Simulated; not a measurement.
# LaP: the structure under pressure, part 2 of 4

Aim: for LaP, follow the structure under pressure.

DFT PBEsol, scalar-relativistic, plane waves, PAW.

### 3 Relaxing cell and atoms: 22 GPa

It takes the final geometry of step 2.

The input, input.yaml:

```yaml
crystal:
  lattice:
    - [3.479099606, 0.0, 0.0]
    - [0.0, 3.479099606, 0.0]
    - [0.0, 0.0, 2.9681604622]
  atoms:
    - { symbol: La, position: [0.0, 0.0, 0.0] }
    - { symbol: P, position: [0.5, 0.5, 0.5] }
scf:
  occupations: { method: gaussian, width: 0.05 }
output:
  forces: true
  stress: true
  eigenvalues: true
kpoints:
  mp_grid: { grid: [12, 12, 14] }
hamiltonian:
  xc: pbesol
relax:
  f_tol: 0.005
  max_steps: 60
  cell: { stress_tol: 0.03, p_target: 22.0 }
```

Command:

```sh
> dft run input.yaml --threads 4 --pin off --max-ram 10240MiB --backend cpu --events-out ev --progress --plain --runs-dir out
```

The program printed:

```text
Warning: RAYON_NUM_THREADS=4 ignored (pool sized by the plan → 4); use --threads N
Engine: dft, x86_64-unknown-linux-gnu
Pseudopotentials: kind: paw
Pseudopotential: La, paw, valence charge 11, recommended cutoff 420 eV (normal), La.paw
Pseudopotential: P, paw, valence charge 5, recommended cutoff 420 eV (normal), P.paw
Functional definition: PBEsol
  exchange = pbesol_x
  correlation = pbesol_c
Crystal: 2 atoms, lattice volume = 35.927 Å³
Basis set: ecut = 420 eV, 693 PW (Γ), exchange–correlation on 48×48×40 points (8 copies of the dense FFT grid, shifted against one another)
Bands: 12, of which v1, the nominal top of the filled ones, is band 8 counted from 1 (7 counted from 0)
Symmetry: 16 space group operations
Space group: P4/mmm (ITA 123), of the structure as read, at distance tolerance 3.3e-5 Å
k-points: 224 of 2016
Non-local potential: La, projectors of the file, l = 0: 3, l = 1: 2, l = 2: 2, l = 3: 3
Non-local potential: P, projectors of the file, l = 0: 2, l = 1: 2, l = 2: 2
PAW form: soft (Blöchl's): semilocal exchange-correlation on the pseudo side does not see the compensation charge
PAW frozen core: La, regenerated for the run's functional, and the local potential with it (the file was generated under x = pbe(κ = 0.804, μ = 0.2195149727645171), c = pbe(β = 0.06672455060314922))
PAW frozen core: P, regenerated for the run's functional, and the local potential with it (the file was generated under x = pbe(κ = 0.804, μ = 0.2195149727645171), c = pbe(β = 0.06672455060314922))
PAW one-centre angular grid: La, 590 points (default); XC on 64 Gauss nodes
PAW one-centre angular grid: P, 110 points (default); XC on 64 Gauss nodes
Initial density: superposition of atomic densities (neutral atoms: chi_scale 0, normalization atom), corrected by the library's trained network
Initial wavefunctions: pseudopotential atomic-orbital guess
Functional: x = pbesol(κ = 0.804, μ = 0.12345679012345678), c = pbesol(β = 0.046)
SCF iter   1: F=—  HF=-6903.022430 eV  |F-HF|=—  |Δ(HF+E_count)|=         —  Δρ=6.09e-3  dr2=1.03e-2  ethr=1.77e-3  ⟨swp⟩=4.9  Hψ=14879  notcnv=0
preconditioner: auto → none  [metal: Δε(μ)=0.045 eV  Ē_g=11.507 eV  σ=0.050 eV  W_gap=0.46  n_scr=6 (ndim 8)  ℏωp=23.2 eV  f_vac=0.000  D(μ)=0.62/eV (n_scr^D=0)  sad-step TF]
SCF iter   2: F=—  HF=-6903.020428 eV  |F-HF|=—  |Δ(HF+E_count)|=   2.00e-3  Δρ=3.40e-3  dr2=3.11e-3  ethr=6.42e-5  ⟨swp⟩=2.3  Hψ=6269  notcnv=0  defer=8
SCF iter   3: F=—  HF=-6903.020197 eV  |F-HF|=—  |Δ(HF+E_count)|=   2.31e-4  Δρ=1.29e-3  dr2=1.28e-3  ethr=1.94e-5  ⟨swp⟩=2.1  Hψ=4405  notcnv=0  defer=8
SCF iter   4: F=—  HF=-6903.019865 eV  |F-HF|=—  |Δ(HF+E_count)|=   3.32e-4  Δρ=2.00e-4  dr2=1.03e-5  ethr=7.99e-6  ⟨swp⟩=2.0  Hψ=4482  notcnv=0  defer=8
SCF iter   5: F=—  HF=-6903.019881 eV  |F-HF|=—  |Δ(HF+E_count)|=   1.63e-5  Δρ=3.78e-5  dr2=2.04e-7  ethr=6.43e-8  ⟨swp⟩=2.0  Hψ=4086  notcnv=0  defer=8
SCF iter   6: F=-6903.019882 eV  HF=-6903.019882 eV  |F-HF|=4.03e-10  |Δ(HF+E_count)|=   8.68e-8  Δρ=5.67e-6  dr2=4.43e-9  ethr=6.25e-10  ⟨swp⟩=5.8  Hψ=12916  notcnv=0
SCF 1 converged in 6 iterations: F = -6903.019882 eV  dr2 = 4.43e-9
relax step   1: F+E_penalty+E_count = -6903.01988158 eV  Δ(F+E_penalty+E_count) = +0.000e0 eV  max|allowed force component| = 7.494e-30 eV/Å  Δτ_max = 0.0000 Å  P = +29.994 GPa  Ω = 35.927 Å³  (6 SCF iters, dr2 threshold 1.00e-7 eV, accepted)
Crystal: 2 atoms, lattice volume = 41.349 Å³
Basis set: ecut = 420 eV, 779 PW (Γ), exchange–correlation on 48×48×40 points (8 copies of the dense FFT grid, shifted against one another)
Initial density: handed on by an earlier stage of this run
Initial wavefunctions: those handed on with the density
iter 1 solved again at ethr=5.30e-5 eV; its pass at ethr=3.10e-3 eV (dr2=8.49e-3 eV) is discarded
SCF iter   1: F=—  HF=-6903.640888 eV  |F-HF|=—  |Δ(HF+E_count)|=         —  Δρ=4.39e-3  dr2=8.69e-3  ethr=5.30e-5  ⟨swp⟩=2.2  Hψ=28706  notcnv=0
preconditioner: auto → none  [metal: Δε(μ)=0.030 eV  Ē_g=11.188 eV  σ=0.050 eV  W_gap=0.33  n_scr=6 (ndim 8)  ℏωp=21.6 eV  f_vac=0.000  D(μ)=0.63/eV (n_scr^D=0)]
SCF iter   2: F=—  HF=-6903.636902 eV  |F-HF|=—  |Δ(HF+E_count)|=   3.99e-3  Δρ=1.56e-3  dr2=6.17e-4  ethr=5.30e-5  ⟨swp⟩=2.9  Hψ=5136  notcnv=0
SCF iter   3: F=—  HF=-6903.636468 eV  |F-HF|=—  |Δ(HF+E_count)|=   4.34e-4  Δρ=6.70e-4  dr2=3.34e-4  ethr=3.86e-6  ⟨swp⟩=2.3  Hψ=4837  notcnv=0
SCF iter   4: F=—  HF=-6903.636380 eV  |F-HF|=—  |Δ(HF+E_count)|=   8.74e-5  Δρ=3.85e-4  dr2=1.15e-4  ethr=2.09e-6  ⟨swp⟩=2.2  Hψ=4598  notcnv=0
SCF iter   5: F=—  HF=-6903.636453 eV  |F-HF|=—  |Δ(HF+E_count)|=   7.23e-5  Δρ=1.08e-4  dr2=7.64e-6  ethr=7.19e-7  ⟨swp⟩=2.2  Hψ=3399  notcnv=0
SCF iter   6: F=-6903.636451 eV  HF=-6903.636451 eV  |F-HF|=9.73e-8  |Δ(HF+E_count)|=   1.75e-6  Δρ=1.55e-5  dr2=1.44e-7  ethr=1.25e-9  ⟨swp⟩=5.2  Hψ=15939  notcnv=0
SCF 2 converged in 6 iterations: F = -6903.636451 eV  dr2 = 1.44e-7
relax step   2: F+E_penalty+E_count = -6903.63645066 eV  Δ(F+E_penalty+E_count) = -6.166e-1 eV  max|allowed force component| = 3.698e-31 eV/Å  Δτ_max = 0.0000 Å  P = +8.719 GPa  Ω = 41.349 Å³  energy of the carried Pulay correction = -5.955e-4 eV  (6 SCF iters, dr2 threshold 2.00e-7 eV, rejected (line search))
Crystal: 2 atoms, lattice volume = 37.811 Å³
Basis set: ecut = 420 eV, 735 PW (Γ), exchange–correlation on 48×48×40 points (8 copies of the dense FFT grid, shifted against one another)
iter 1 solved again at ethr=1.28e-5 eV; its pass at ethr=3.10e-3 eV (dr2=2.04e-3 eV) is discarded
SCF iter   1: F=—  HF=-6903.319348 eV  |F-HF|=—  |Δ(HF+E_count)|=         —  Δρ=2.49e-3  dr2=2.11e-3  ethr=1.28e-5  ⟨swp⟩=2.1  Hψ=26158  notcnv=0
preconditioner: auto → none  [metal: Δε(μ)=0.025 eV  Ē_g=11.421 eV  σ=0.050 eV  W_gap=0.26  n_scr=6 (ndim 8)  ℏωp=22.6 eV  f_vac=0.000  D(μ)=0.59/eV (n_scr^D=0)]
SCF iter   2: F=—  HF=-6903.318430 eV  |F-HF|=—  |Δ(HF+E_count)|=   9.18e-4  Δρ=1.07e-3  dr2=4.30e-4  ethr=1.28e-5  ⟨swp⟩=2.5  Hψ=4951  notcnv=0
SCF iter   3: F=—  HF=-6903.318252 eV  |F-HF|=—  |Δ(HF+E_count)|=   1.78e-4  Δρ=6.75e-4  dr2=2.44e-4  ethr=2.69e-6  ⟨swp⟩=2.1  Hψ=4568  notcnv=0
SCF iter   4: F=—  HF=-6903.318169 eV  |F-HF|=—  |Δ(HF+E_count)|=   8.33e-5  Δρ=1.02e-4  dr2=1.81e-6  ethr=1.52e-6  ⟨swp⟩=2.1  Hψ=3594  notcnv=0
SCF iter   5: F=—  HF=-6903.318206 eV  |F-HF|=—  |Δ(HF+E_count)|=   3.76e-5  Δρ=1.40e-5  dr2=4.88e-8  ethr=1.13e-8  ⟨swp⟩=2.1  Hψ=4463  notcnv=0
SCF iter   6: F=—  HF=-6903.318206 eV  |F-HF|=—  |Δ(HF+E_count)|=   4.39e-9  Δρ=2.48e-6  dr2=1.28e-9  ethr=3.05e-10  ⟨swp⟩=2.1  Hψ=3500  notcnv=0
SCF iter   7: F=—  HF=-6903.318206 eV  |F-HF|=—  |Δ(HF+E_count)|=  4.43e-10  Δρ=5.06e-7  dr2=4.92e-11  ethr=8.02e-12  ⟨swp⟩=2.4  Hψ=4485  notcnv=0
SCF iter   8: F=-6903.318206 eV  HF=-6903.318206 eV  |F-HF|=5.46e-12  |Δ(HF+E_count)|=  1.82e-11  Δρ=3.32e-8  dr2=1.35e-13  ethr=1.00e-12  ⟨swp⟩=6.0  Hψ=11477  notcnv=0
the search or the solves at the SCF's close seem to have found levels that the self-consistency loop had missed (the run counts 1). By its estimate they hold under 1e-12 electrons; where the run keeps them, the occupations were computed again with them
SCF 3 converged in 8 iterations: F = -6903.318206 eV  dr2 = 1.35e-13
relax step   3: F+E_penalty+E_count = -6903.31820647 eV  Δ(F+E_penalty+E_count) = -2.983e-1 eV  max|allowed force component| = 3.205e-31 eV/Å  Δτ_max = 0.0000 Å  P = +21.167 GPa  Ω = 37.811 Å³  energy of the carried Pulay correction = -2.137e-4 eV  (8 SCF iters, accepted)
Crystal: 2 atoms, lattice volume = 37.621 Å³
Basis set: ecut = 420 eV, 719 PW (Γ), exchange–correlation on 48×48×40 points (8 copies of the dense FFT grid, shifted against one another)
iter 1 solved again at ethr=2.59e-6 eV; its pass at ethr=3.10e-3 eV (dr2=4.14e-4 eV) is discarded
SCF iter   1: F=—  HF=-6903.292906 eV  |F-HF|=—  |Δ(HF+E_count)|=         —  Δρ=7.60e-4  dr2=4.23e-4  ethr=2.59e-6  ⟨swp⟩=2.5  Hψ=24676  notcnv=0
preconditioner: auto → none  [metal: Δε(μ)=0.006 eV  Ē_g=11.418 eV  σ=0.050 eV  W_gap=0.07  n_scr=6 (ndim 8)  ℏωp=22.7 eV  f_vac=0.000  D(μ)=0.56/eV (n_scr^D=0)]
SCF iter   2: F=—  HF=-6903.292809 eV  |F-HF|=—  |Δ(HF+E_count)|=   9.75e-5  Δρ=3.78e-4  dr2=1.10e-4  ethr=2.59e-6  ⟨swp⟩=2.1  Hψ=3773  notcnv=0
SCF iter   3: F=—  HF=-6903.292817 eV  |F-HF|=—  |Δ(HF+E_count)|=   8.11e-6  Δρ=1.20e-4  dr2=6.32e-6  ethr=6.85e-7  ⟨swp⟩=2.0  Hψ=3622  notcnv=0
SCF iter   4: F=—  HF=-6903.292815 eV  |F-HF|=—  |Δ(HF+E_count)|=   1.69e-6  Δρ=4.34e-5  dr2=3.99e-7  ethr=3.95e-8  ⟨swp⟩=2.4  Hψ=3783  notcnv=0
SCF iter   5: F=-6903.292815 eV  HF=-6903.292815 eV  |F-HF|=7.83e-10  |Δ(HF+E_count)|=   1.28e-7  Δρ=3.97e-6  dr2=3.08e-9  ethr=1.25e-9  ⟨swp⟩=5.8  Hψ=13405  notcnv=0
SCF 4 converged in 5 iterations: F = -6903.292815 eV  dr2 = 3.08e-9
relax step   4: F+E_penalty+E_count = -6903.29281520 eV  Δ(F+E_penalty+E_count) = +2.539e-2 eV  max|allowed force component| = 9.861e-31 eV/Å  Δτ_max = 0.0000 Å  P = +21.932 GPa  Ω = 37.621 Å³  energy of the carried Pulay correction = -1.937e-4 eV  (5 SCF iters, dr2 threshold 2.00e-7 eV, accepted)
Crystal: 2 atoms, lattice volume = 37.605 Å³
iter 1 solved again at ethr=6.90e-8 eV; its pass at ethr=3.10e-3 eV (dr2=1.10e-5 eV) is discarded
SCF iter   1: F=—  HF=-6903.290597 eV  |F-HF|=—  |Δ(HF+E_count)|=         —  Δρ=1.20e-4  dr2=1.10e-5  ethr=6.90e-8  ⟨swp⟩=2.3  Hψ=23902  notcnv=0
preconditioner: auto → none  [metal: Δε(μ)=0.013 eV  Ē_g=11.424 eV  σ=0.050 eV  W_gap=0.15  n_scr=6 (ndim 8)  ℏωp=22.7 eV  f_vac=0.000  D(μ)=0.57/eV (n_scr^D=0)]
SCF iter   2: F=—  HF=-6903.290630 eV  |F-HF|=—  |Δ(HF+E_count)|=   3.32e-5  Δρ=6.49e-5  dr2=3.43e-6  ethr=6.88e-8  ⟨swp⟩=2.1  Hψ=3836  notcnv=0
SCF iter   3: F=—  HF=-6903.290629 eV  |F-HF|=—  |Δ(HF+E_count)|=   8.96e-7  Δρ=1.96e-5  dr2=1.35e-7  ethr=2.14e-8  ⟨swp⟩=2.0  Hψ=3593  notcnv=0
SCF iter   4: F=-6903.290629 eV  HF=-6903.290629 eV  |F-HF|=1.14e-9  |Δ(HF+E_count)|=   2.77e-8  Δρ=6.77e-6  dr2=8.68e-9  ethr=1.63e-10  ⟨swp⟩=5.7  Hψ=12214  notcnv=0
SCF 5 converged in 4 iterations: F = -6903.290629 eV  dr2 = 8.68e-9
relax step   5: F+E_penalty+E_count = -6903.29062901 eV  Δ(F+E_penalty+E_count) = +2.186e-3 eV  max|allowed force component| = 7.889e-31 eV/Å  Δτ_max = 0.0000 Å  P = +22.009 GPa  Ω = 37.605 Å³  energy of the carried Pulay correction = -1.917e-4 eV  (4 SCF iters, dr2 threshold 2.61e-8 eV, accepted)
Basis set: ecut = 420 eV, 719 PW (Γ), exchange–correlation on 48×48×48 points (8 copies of the dense FFT grid, shifted against one another)
Initial wavefunctions: pseudopotential atomic-orbital guess (no wavefunctions were taken with the density)
iter 1 solved again at ethr=3.59e-8 eV; its pass at ethr=3.10e-3 eV (dr2=5.75e-6 eV) is discarded
SCF iter   1: F=—  HF=-6903.290857 eV  |F-HF|=—  |Δ(HF+E_count)|=         —  Δρ=3.24e-5  dr2=4.43e-8  ethr=3.59e-8  ⟨swp⟩=3.0  Hψ=22689  notcnv=0
preconditioner: auto → none  [metal: Δε(μ)=0.011 eV  Ē_g=11.424 eV  σ=0.050 eV  W_gap=0.13  n_scr=6 (ndim 8)  ℏωp=22.7 eV  f_vac=0.000  D(μ)=0.57/eV (n_scr^D=0)]
SCF iter   2: F=—  HF=-6903.290870 eV  |F-HF|=—  |Δ(HF+E_count)|=   1.31e-5  Δρ=1.64e-5  dr2=1.06e-8  ethr=2.77e-10  ⟨swp⟩=2.2  Hψ=4449  notcnv=0
SCF iter   3: F=—  HF=-6903.290870 eV  |F-HF|=—  |Δ(HF+E_count)|=   4.47e-8  Δρ=3.92e-6  dr2=1.21e-8  ethr=6.65e-11  ⟨swp⟩=2.5  Hψ=4454  notcnv=0
SCF iter   4: F=—  HF=-6903.290870 eV  |F-HF|=—  |Δ(HF+E_count)|=   2.80e-9  Δρ=3.45e-7  dr2=1.64e-11  ethr=6.65e-11  ⟨swp⟩=2.0  Hψ=3584  notcnv=0
SCF iter   5: F=-6903.290870 eV  HF=-6903.290870 eV  |F-HF|=9.09e-13  |Δ(HF+E_count)|=    0.00e0  Δρ=1.06e-7  dr2=1.26e-12  ethr=1.00e-12  ⟨swp⟩=6.0  Hψ=11345  notcnv=0
SCF 6 converged in 5 iterations: F = -6903.290870 eV  dr2 = 1.26e-12
relax step   6: F+E_penalty+E_count = -6903.29086997 eV  Δ(F+E_penalty+E_count) = -2.410e-4 eV  max|allowed force component| = 2.712e-31 eV/Å  Δτ_max = 0.0000 Å  P = +22.021 GPa  Ω = 37.605 Å³  stress off target by 2.84e-2 GPa  SCF on the basis re-selected at this cell (its energy is not comparable with the rows above)  (5 SCF iters)
basis re-selected at this cell: Δ(F+E_penalty+E_count) = -2.410e-4 eV, ΔP = +0.012 GPa vs the last step (what re-selecting the basis moved, of the pressure what is left beyond the Pulay correction that the steps carried, after the strain that the cell walked since its last selection, with what the two solves' SCF thresholds leave and, on support functions, any second-order correction that the steps lacked; it is no measure of the basis error at this ecutwfc). The dense FFT grid was sized anew with the basis: this SCF ran on 24×24×24 points, the steps before it on 24×24×20, so part of this shift can come from that change (see relax.cell in the input reference). This SCF's stress stands 2.84e-2 GPa from its target on what of the cell is left free (relax.cell.stress_tol is 3.00e-2 GPa) and its largest allowed force component is 2.71e-31 eV/Å (relax.f_tol is 5.00e-3 eV/Å): within both
SCF converged after 5 iterations
Free energy (F): -6903.290870 eV
Harris-Foulkes:  -6903.290870 eV  (|F-HF|=9.09e-13)
Internal energy: -6903.290157 eV  (E = F + TS)
E sigma→0 (E₀):  -6903.290513 eV
Entropy (-TS):   -0.000713 eV (-0.356 meV/atom)
Fermi energy:    15.347393 eV
--- Per-component energies (eV) ---
  E_band       = 50.202134
  E_kinetic    = 274.549766
  E_local      = -221.370527  (includes V_loc(G=0)·N_el)
  E_nonlocal   = 133.388277
  E_hartree    = 76.356340
  E_xc         = -204.819227
  E_vxc        = -215.175526  (∫ρ·V_xc dr)
  E_paw        = -5884.322607  (= ΣΔE_a)
  E_vpaw       = -73.902536  (= ΣTr[D̂ρ^β])
  E_aug_tail   = 0.000003  (compensation charges beyond the density's cutoff)
  E_ewald      = -1077.287786
  E_core_change = 0.215606  (= ΣΔE_core)
  E_smearing   = -0.000713  (= −TS)
  E_closure    = 0.000000  (closes the sum)
  Σ components = -6903.290870   (vs F -6903.290870, Δ=0.00e0)
--- Forces (eV/Å), atoms counted from 1 ---
  atom   1  La    -0.00000000    -0.00000000     0.00000000
  atom   2  P     -0.00000000    -0.00000000     0.00000000
  max |Σ_I F_I| component: 6.41e-31 eV/Å
--- Stress (GPa, compression-positive) ---
       22.028410      -0.000000      -0.000000
       -0.000000      22.028410      -0.000000
       -0.000000      -0.000000      22.007145
  P = ⅓ Tr σ = 22.0213 GPa (220.213 kbar)
--- Band table (eV; the first three rows and the last of 224) ---
  k-point 0: bands = ["-17.0696", "-0.3393", "-0.3393", "1.0370", "3.9393", "13.2422", "13.8479", "14.9374", "14.9374", "16.8277", "17.8810", "17.8810"]
  k-point 1: bands = ["-17.0404", "-0.3109", "-0.3109", "0.7256", "4.1019", "13.3082", "14.0811", "14.8839", "14.8839", "16.5420", "17.8651", "17.8651"]
  k-point 2: bands = ["-16.9572", "-0.2299", "-0.2299", "-0.0183", "4.4793", "13.5046", "14.2717", "14.7078", "14.7078", "16.2709", "17.8316", "17.8316"]
  k-point 223: bands = ["-16.1345", "-2.3003", "-0.8160", "-0.8160", "6.8145", "9.6621", "9.8887", "9.8887", "18.0512", "18.3333", "18.3333", "18.5285"]
--- Relaxed structure (5 steps of the walk, 4 accepted, 1 SCFs on fresh bases) ---
  F+E_penalty+E_count = -6903.29086997 eV   max|allowed force component| = 2.712e-31 eV/Å   (the final SCF, on the basis selected at the relaxed cell)
  cell:  # Å, volume = 37.6051 Å³
    - [3.5273858616643254, -5.076608313477502e-35, -2.9444328218169506e-33]
    - [-4.568947482129751e-34, 3.5273858616643254, -1.3706842446389255e-33]
    - [-2.6419464138978845e-33, -1.1693861176269325e-33, 3.0223262731303375]
  atoms:
    - { symbol: La, position: [4.213953954687541e-35, -3.02464045881678e-35, -6.590016357533724e-36] }
    - { symbol: P, position: [0.5, 0.5, 0.5] }
```

Run time: 6.5 s. Hardware: 4 threads of Intel Xeon 6975P-C (Granite Rapids), shared host; peak memory 0.46 GiB.

Relaxation path:

```
step  energy from step 1 (eV/cell)  largest force component (eV/Å)  pressure (GPa)  volume (Å³)
   1                        0.0000                          0.0000           29.99        35.93
   2                       -0.6166                          0.0000            8.72        41.35
   3                       -0.2983                          0.0000           21.17        37.81
   4                       -0.2729                          0.0000           21.93        37.62
   5                       -0.2707                          0.0000           22.01        37.61
   6                       -0.2710                          0.0000           22.02        37.61
```

Step 1 is the start. Step 6 repeats the geometry before it on a plane-wave basis chosen anew for that cell, so its energy need not be comparable with the rows above. Step 2 was tried and not accepted.

«Before» is this run's own start.

|  | before | after | change |
| --- | --- | --- | --- |
| a (Å) | 3.479 | 3.527 | +1.4 % |
| b (Å) | 3.479 | 3.527 | +1.4 % |
| c (Å) | 2.968 | 3.022 | +1.8 % |
| volume (Å³/atom) | 17.96 | 18.80 | +4.7 % |
| shortest distance (Å) | 2.873 | 2.916 | +1.5 % |
| space group (0.01 Å) | P4/mmm | P4/mmm | same |

The run keeps the 16 symmetry operations of the start, so it could not have lowered the symmetry.

[end of part 2 of 4]
